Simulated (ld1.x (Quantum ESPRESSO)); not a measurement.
# A PAW potential for cerium, from input to tests, part 2 of 2

Do these settings give a usable potential? It is generated, then checked for transferability, scattering, ghosts and hardness.

ld1.x (Quantum ESPRESSO) 7.5; PBEsol, scalar-relativistic. Step numbers count through all parts.

### Step 3. Transferability test

Ce.test.in

```
 &input
   title='Ce', zed=58., rel=1, dft='PBESOL', iswitch=2,
   config='[Xe] 4f1 5d1 6s0 6p0'
 /
 &test
   file_pseudo='Ce.UPF', nconf=8,
   configts(1)='4f1 5s2 5p6 5d1 6s0 6p0',
   configts(2)='4f1 5s2 5p6 5d1 6s2 6p0',
   configts(3)='4f1 5s2 5p6 5d1 6s1 6p0',
   configts(4)='4f1 5s2 5p6 5d0 6s0 6p0',
   configts(5)='4f1 5s2 5p6 5d1.5 6s1.5 6p0',
   configts(6)='4f0 5s2 5p6 5d1 6s2 6p0',
   configts(7)='4f1 5s2 5p6 5d1 6s0 6p2',
   configts(8)='4f1 5s2 5p6 5d1 6s0 6p1'
 /
```

The run is started by

```sh
$ ld1.x < Ce.test.in > Ce.test.out
```

Ce.test.out, the pseudopotential blocks, each with the warnings that came before it:

```text
     Warning: convergence not achieved
     ---------------------- Testing the pseudopotential ----------------------

     Ce
     scalar relativistic calculation

     atomic number is 58.00   valence charge is 12.00
     dft =SLA  PW   PSX  PSC   lsd =0 sic =0 latt =0  beta=0.20 tr2=1.0E-14
     mesh =1255 r(mesh) = 100.94310 xmin = -7.00 dx = 0.01250

     n l     nl             e AE (Ry)        e PS (Ry)    De AE-PS (Ry)
     4 3     4F   1( 1.00)       -1.33911       -1.33912        0.00000
     1 0     5S   1( 2.00)       -3.92501       -3.92500       -0.00000
     2 1     5P   1( 6.00)       -2.64163       -2.64163       -0.00000
     3 2     5D   1( 1.00)       -1.08906       -1.08906       -0.00000
     2 0     6S   1( 0.00)       -1.00138       -1.00137       -0.00000
     3 1     6P   1( 0.00)       -0.72863       -0.72863       -0.00000

     eps = 1.6E-11  iter =201

     Etot =  -17712.939444 Ry,   -8856.469722 Ha, -240996.818376 eV
     Etotps =  -473.582190 Ry,    -236.791095 Ha,   -6443.413948 eV

     Ekin =     137.611585 Ry,      68.805793 Ha,    1872.300998 eV
     Encl =    -252.953040 Ry,    -126.476520 Ha,   -3441.601432 eV
     Ehrt =      52.813872 Ry,      26.406936 Ha,     718.569334 eV
     Ecxc =    -411.054608 Ry,    -205.527304 Ha,   -5592.682847 eV

     ---------------------- End of pseudopotential test ----------------------

     Warning: convergence not achieved
     Warning: n=2, l=1 expected 0 nodes, found 1
     ---------------------- Testing the pseudopotential ----------------------

     Ce
     [...]
     n l     nl             e AE (Ry)        e PS (Ry)    De AE-PS (Ry)
     4 3     4F   1( 1.00)       -0.39859       -0.39838       -0.00021
     1 0     5S   1( 2.00)       -2.98496       -2.98538        0.00042
     2 1     5P   1( 6.00)       -1.70699       -1.70730        0.00032
     3 2     5D   1( 1.00)       -0.22586       -0.22610        0.00024
     2 0     6S   1( 2.00)       -0.27709       -0.27717        0.00008
     3 1     6P   1( 0.00)       -0.09807       -0.09825        0.00019

     eps = 2.4E-11  iter =201

     Etot =  -17714.199227 Ry,   -8857.099613 Ha, -241013.958600 eV
     Etotps =  -474.842328 Ry,    -237.421164 Ha,   -6460.558996 eV
     dEtot_ae =      -1.259783 Ry
     dEtot_ps =      -1.260138 Ry,   Delta E=       0.000355 Ry

     [...]
     ---------------------- End of pseudopotential test ----------------------

     Warning: convergence not achieved
     ---------------------- Testing the pseudopotential ----------------------

     Ce
     [...]
     n l     nl             e AE (Ry)        e PS (Ry)    De AE-PS (Ry)
     4 3     4F   1( 1.00)       -0.83377       -0.83360       -0.00017
     1 0     5S   1( 2.00)       -3.42029       -3.42048        0.00019
     2 1     5P   1( 6.00)       -2.14109       -2.14126        0.00017
     3 2     5D   1( 1.00)       -0.63096       -0.63110        0.00014
     2 0     6S   1( 1.00)       -0.62599       -0.62606        0.00007
     3 1     6P   1( 0.00)       -0.39981       -0.39995        0.00014

     eps = 2.0E-11  iter =201

     Etot =  -17713.750676 Ry,   -8856.875338 Ha, -241007.855756 eV
     Etotps =  -474.393608 Ry,    -237.196804 Ha,   -6454.453850 eV
     dEtot_ae =      -0.811232 Ry
     dEtot_ps =      -0.811418 Ry,   Delta E=       0.000185 Ry

     [...]
     ---------------------- End of pseudopotential test ----------------------

     Warning: convergence not achieved
     ---------------------- Testing the pseudopotential ----------------------

     Ce
     [...]
     n l     nl             e AE (Ry)        e PS (Ry)    De AE-PS (Ry)
     4 3     4F   1( 1.00)       -2.10925       -2.11275        0.00350
     1 0     5S   1( 2.00)       -4.68301       -4.68455        0.00154
     2 1     5P   1( 6.00)       -3.37682       -3.37794        0.00112
     3 2     5D   1( 0.00)       -1.73585       -1.73618        0.00032
     2 0     6S   1( 0.00)       -1.50786       -1.50800        0.00014
     3 1     6P   1( 0.00)       -1.17120       -1.17219        0.00099

     eps = 1.2E-10  iter =201

     Etot =  -17711.532899 Ry,   -8855.766449 Ha, -240977.681355 eV
     Etotps =  -472.175429 Ry,    -236.087714 Ha,   -6424.273984 eV
     dEtot_ae =       1.406545 Ry
     dEtot_ps =       1.406761 Ry,   Delta E=      -0.000216 Ry

     [...]
     ---------------------- End of pseudopotential test ----------------------

     Warning: convergence not achieved
     ---------------------- Testing the pseudopotential ----------------------

     Ce
     [...]
     n l     nl             e AE (Ry)        e PS (Ry)    De AE-PS (Ry)
     4 3     4F   1( 1.00)       -0.33686       -0.33637       -0.00049
     1 0     5S   1( 2.00)       -2.92354       -2.92401        0.00047
     2 1     5P   1( 6.00)       -1.65012       -1.65049        0.00037
     3 2     5D   1( 1.50)       -0.18901       -0.18939        0.00037
     2 0     6S   1( 1.50)       -0.25617       -0.25629        0.00012
     3 1     6P   1( 0.00)       -0.08656       -0.08677        0.00021

     eps = 8.2E-10  iter =201

     Etot =  -17714.169606 Ry,   -8857.084803 Ha, -241013.555583 eV
     Etotps =  -474.812736 Ry,    -237.406368 Ha,   -6460.156377 eV
     dEtot_ae =      -1.230162 Ry
     dEtot_ps =      -1.230546 Ry,   Delta E=       0.000384 Ry

     [...]
     ---------------------- End of pseudopotential test ----------------------
```

3 tests gave no usable energy difference (4f0 5s2 5p6 5d1 6s2 6p0; 4f1 5s2 5p6 5d1 6s0 6p2; 4f1 5s2 5p6 5d1 6s0 6p1); the test run stopped with "negative rho".

Excitation and ionisation energies from 4f1 5s2 5p6 5d1 6s0 6p0, with the error of the potential. A star marks tests that logged a warning.

| valence configuration | charge | ΔE all-electron (eV) | error AE − PS (meV) |
| --- | --- | --- | --- |
| 4f1 5s2 5p6 5d1 6s2 6p0 * | 0 | -17.140 | +4.8 |
| 4f1 5s2 5p6 5d1 6s1 6p0 * | +1 | -11.037 | +2.5 |
| 4f1 5s2 5p6 5d0 6s0 6p0 * | +3 | 19.137 | -2.9 |
| 4f1 5s2 5p6 5d1.5 6s1.5 6p0 * | 0 | -16.737 | +5.2 |

### Step 4. Logarithmic derivatives

Taken from the files of the generation run. The phase is arctan(r·u′/u) with u = r·R, unwrapped, with energies in Ry. A pole is an energy at which the radial function vanishes at the test radius. The pseudo phase is shifted by a multiple of π to meet the all-electron one at the reference energy. Levels narrower than the energy grid can be missing from the poles. The last column is the largest difference on the grid between −1 and +1 Ry.

| channel | radius (bohr) | reference (Ry) | poles AE | poles PS | window around the reference with phases within 0.05 rad (Ry) | largest difference near zero (rad) |
| --- | --- | --- | --- | --- | --- | --- |
| s | 3.89 | -1.00 | -3.92, -0.09, 4.26 | -3.92, -0.09, 3.75 | below 1.5 | 0.003 |
| p | 3.89 | -0.73 | -2.62, 0.68 | -2.62, 0.57, 3.37 | below 1.1 | 0.026 |
| d | 3.89 | -1.09 | -0.88, 2.12 | -0.88, 1.76 | below 1.8 | 0.025 |
| f | 3.89 | -1.34 | -1.32, 0.96, 4.26 | -1.32, 1.00, 4.26 | below -0.1 | 0.074 |

Phases (rad) along the scan:

| E (Ry) | f AE | f PS | d AE | d PS |
| --- | --- | --- | --- | --- |
| -6.00 | 1.462 | 1.462 | 1.457 | 1.457 |
| -5.48 | 1.456 | 1.456 | 1.451 | 1.450 |
| -4.96 | 1.450 | 1.450 | 1.443 | 1.443 |
| -4.44 | 1.442 | 1.442 | 1.434 | 1.433 |
| -3.92 | 1.433 | 1.433 | 1.422 | 1.422 |
| -3.40 | 1.421 | 1.421 | 1.407 | 1.406 |
| -2.88 | 1.406 | 1.406 | 1.386 | 1.384 |
| -2.36 | 1.385 | 1.385 | 1.351 | 1.349 |
| -1.84 | 1.352 | 1.352 | 1.279 | 1.277 |
| -1.32 | -1.671 | -1.671 | 0.825 | 0.820 |
| -0.80 | -1.926 | -1.924 | -1.631 | -1.633 |
| -0.28 | -2.339 | -2.320 | -1.856 | -1.858 |
| 0.24 | -4.235 | -4.199 | -2.378 | -2.378 |
| 0.76 | -4.650 | -4.639 | -4.186 | -4.211 |
| 1.28 | -4.791 | -4.782 | -4.557 | -4.587 |
| 1.80 | -4.952 | -4.936 | -4.669 | -4.721 |
| 2.32 | -5.765 | -5.666 | -4.735 | -4.861 |
| 2.84 | -7.528 | -7.519 | -4.795 | -5.698 |
| 3.36 | -7.738 | -7.738 | -4.879 | -7.590 |
| 3.88 | -7.816 | -7.816 | -5.101 | -7.747 |
| 4.40 | -7.867 | -7.866 | -6.816 | -7.805 |
| 4.92 | -7.914 | -7.911 | -7.606 | -7.841 |

### Step 5. Cutoff and ghost test in a Bessel basis

A separate test, outside the generator: the pseudo-atom's Hamiltonian at the reference potential is diagonalised in spherical Bessel functions j_l(qr) that vanish at 20 bohr, with q² up to the cutoff.

All-electron valence levels (Ry): 5s -3.9250, 6s -1.0014, 5p -2.6416, 6p -0.7286, 5d -1.0891, 4f -1.3391. The lowest levels of each channel (Ry) by cutoff; the last column sums, over occupied levels, occupation times the distance from the level at 400 Ry. A positive value at high cutoff is not a bound level.

| cutoff (Ry) | s #1 | s #2 | p #1 | p #2 | d #1 | f #1 | Σ f·Δε (mRy) |
| --- | --- | --- | --- | --- | --- | --- | --- |
| 8 | -3.9102 | -1.0001 | -2.6413 | -0.7285 | -1.0888 | -0.3212 | 1049.9 |
| 10 | -3.9210 | -1.0011 | -2.6413 | -0.7286 | -1.0889 | -0.3212 | 1028.0 |
| 15 | -3.9248 | -1.0013 | -2.6416 | -0.7286 | -1.0890 | -0.3213 | 1018.4 |
| 18 | -3.9249 | -1.0013 | -2.6416 | -0.7286 | -1.0891 | -0.3226 | 1016.9 |
| 21 | -3.9249 | -1.0013 | -2.6416 | -0.7286 | -1.0891 | -0.5659 | 773.5 |
| 30 | -3.9250 | -1.0014 | -2.6416 | -0.7286 | -1.0891 | -1.3103 | 28.9 |
| 35 | -3.9250 | -1.0014 | -2.6416 | -0.7286 | -1.0891 | -1.3353 | 3.9 |
| 40 | -3.9250 | -1.0014 | -2.6416 | -0.7286 | -1.0891 | -1.3380 | 1.1 |
| 45 | -3.9250 | -1.0014 | -2.6416 | -0.7286 | -1.0891 | -1.3384 | 0.8 |
| 50 | -3.9250 | -1.0014 | -2.6416 | -0.7286 | -1.0891 | -1.3385 | 0.7 |
| 55 | -3.9250 | -1.0014 | -2.6416 | -0.7286 | -1.0891 | -1.3387 | 0.4 |
| 400 | -3.9250 | -1.0014 | -2.6416 | -0.7286 | -1.0891 | -1.3391 | 0.0 |

The sum stays within 10 mRy from 35 Ry and within 1 mRy from 45 Ry. The sum leaves out empty levels, which can need more. Ghost test: no level below the all-electron spectrum of its channel (s, p, d, f tested).

### Step 6. Outcome

The summary covers parts 1 to 2.

| quantity | value |
| --- | --- |
| cutoffs for 10 and 1 mRy, occupied levels | 35 Ry and 45 Ry |
| bound ghosts | none found |
| largest test error (AE − PS) | +5.2 meV, for 4f1 5s2 5p6 5d1.5 6s1.5 6p0 (one of 5 tests with a warning) (3 tests unsolved) |
| largest phase difference near zero energy, channels read | 0.074 rad |
| lowest eigenvalue of the overlap (Bessel basis) | 0.292 (s) |
| density cutoff estimated by the generator | 252 Ry |

In words: By total energies transferability is good where solved: the largest error is 5.2 meV on 16.7 eV, for 4f1 5s2 5p6 5d1.5 6s1.5 6p0. The test run broke off, so later configurations gave nothing; the verdict rests on few tests. The potential is soft on the atom at that tolerance: the looser tolerance needs 35 Ry. The slowest occupied level is 4f: taken alone it needs 45 Ry to come within 1 mRy, against 12 Ry for 5s. It is free of bound ghosts as far as tested. Near zero energy the largest phase difference among the channels read is 0.07 rad, in the f channel. All of this concerns the isolated atom, not yet a solid.

Timing: the calculation behind this took 8 s (wall time) on one thread of Arm Neoverse V1. The machine was shared with other jobs, which can slow a run.
